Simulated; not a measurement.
# Zr2Nb: one candidate structure, part 3 of 3

Aim: relax Zr2Nb from this start, cubic Laves (C15) type (Fd-3m, No. 227), and see where it ends.

DFT PBE, scalar-relativistic, plane waves, PAW. The steps go on from the part before.

## (4) The relaxation

The input, input.yaml:

```yaml
crystal:
  lattice:
    - [0.0, 4.0115503129, 4.0115503129]
    - [4.0115503129, 0.0, 4.0115503129]
    - [4.0115503129, 4.0115503129, 0.0]
  atoms:
    - { symbol: Zr, position: [0.125, 0.125, 0.125] }
    - { symbol: Zr, position: [0.625, 0.125, 0.125] }
    - { symbol: Zr, position: [0.125, 0.125, 0.625] }
    - { symbol: Zr, position: [0.125, 0.625, 0.125] }
    - { symbol: Nb, position: [0.5, 0.5, 0.5] }
    - { symbol: Nb, position: [0.75, 0.75, 0.75] }
basis:
  ecutwfc: 420
kpoints:
  mp_grid: { grid: [8, 8, 8] }
hamiltonian:
  xc: pbe
scf:
  occupations: { method: gaussian, width: 0.1 }
output:
  forces: true
  stress: true
  eigenvalues: true
relax:
  adjacent_minimum: "off"
  f_tol: 0.01
  max_steps: 80
  cell: { stress_tol: 0.05 }
```

Launch:

```bash
$ dft run input.yaml --threads 1 --pin off --max-ram 2560MiB --backend cpu --events-out ev --progress --plain --runs-dir out
```

The program printed (excerpt; [...] marks lines left out):

```text
Warning: RAYON_NUM_THREADS=1 ignored (pool sized by the plan → 1); use --threads N
[...]
Pseudopotentials: kind: paw
Pseudopotential: Zr, paw, valence charge 12, recommended cutoff 420 eV (normal), Zr.paw
Pseudopotential: Nb, paw, valence charge 13, recommended cutoff 420 eV (normal), Nb.paw
Functional definition: PBE
[...]
Crystal: 6 atoms, lattice volume = 129.112 Å³
[...]
  cell:  # Å, volume = 129.1120 Å³
    - [0.0, 4.0115503129, 4.0115503129]
    - [4.0115503129, 0.0, 4.0115503129]
    - [4.0115503129, 4.0115503129, 0.0]
  atoms:
    - { symbol: Zr, position: [0.125, 0.125, 0.125] }
    - { symbol: Zr, position: [0.625, 0.125, 0.125] }
    - { symbol: Zr, position: [0.125, 0.125, 0.625] }
    - { symbol: Zr, position: [0.125, 0.625, 0.125] }
    - { symbol: Nb, position: [0.5, 0.5, 0.5] }
    - { symbol: Nb, position: [0.7500000000000001, 0.7500000000000001, 0.7500000000000001] }
```

It took 12 s on 1 thread of Intel Xeon 6975P-C (Granite Rapids), shared host; peak memory 0.5 GiB.

Relaxation path:

| step | E - E(step 1) (eV/cell) | largest force component (eV/Å) | pressure (GPa) | volume (Å³) |
| --- | --- | --- | --- | --- |
| 1 | 0.0000 | 0.0000 | -0.02 | 129.11 |
| 2 | 0.0000 | 0.0000 | -0.02 | 129.11 |

Step 1 is the start. Step 2 repeats the geometry before it on a plane-wave basis chosen anew for that cell, so its energy need not be comparable with the rows above.

Lengths and angles in the start's conventional setting:

|  | before | after | change |
| --- | --- | --- | --- |
| a (Å) | 8.023 | 8.023 | 0.0 % |
| b (Å) | 8.023 | 8.023 | 0.0 % |
| c (Å) | 8.023 | 8.023 | 0.0 % |
| volume (Å³/atom) | 21.52 | 21.52 | 0.0 % |
| shortest distance (Å) | 2.837 | 2.837 | 0.0 % |
| space group (0.01 Å) | Fd-3m | Fd-3m | same |

The run keeps the 48 symmetry operations of the start, so it could not have lowered the symmetry.

## (5) Results

What follows sums up all 3 parts. Changes of volume or cell count from the first structure of part 1.

Formation energies count from the elements, computed with the same settings in runs not shown here.

```
                          quantity                                                                      value
               cell (conventional)  a = 8.023 Å, b = 8.023 Å, c = 8.023 Å, α = 90.00°, β = 90.00°, γ = 90.00°
                       space group                                                            Fd-3m (No. 227)
                            volume                                                              21.52 Å³/atom
                   gap on the mesh                                                               none (metal)
formation energy from the elements                                                             +0.495 eV/atom
```

In words: The space group stayed Fd-3m, and from the first guess the volume went from 16.26 to 21.52 Å³/atom. The formation energy of +0.50 eV/atom is positive, so the elements lie lower than this structure; another structure of the compound can lie lower.
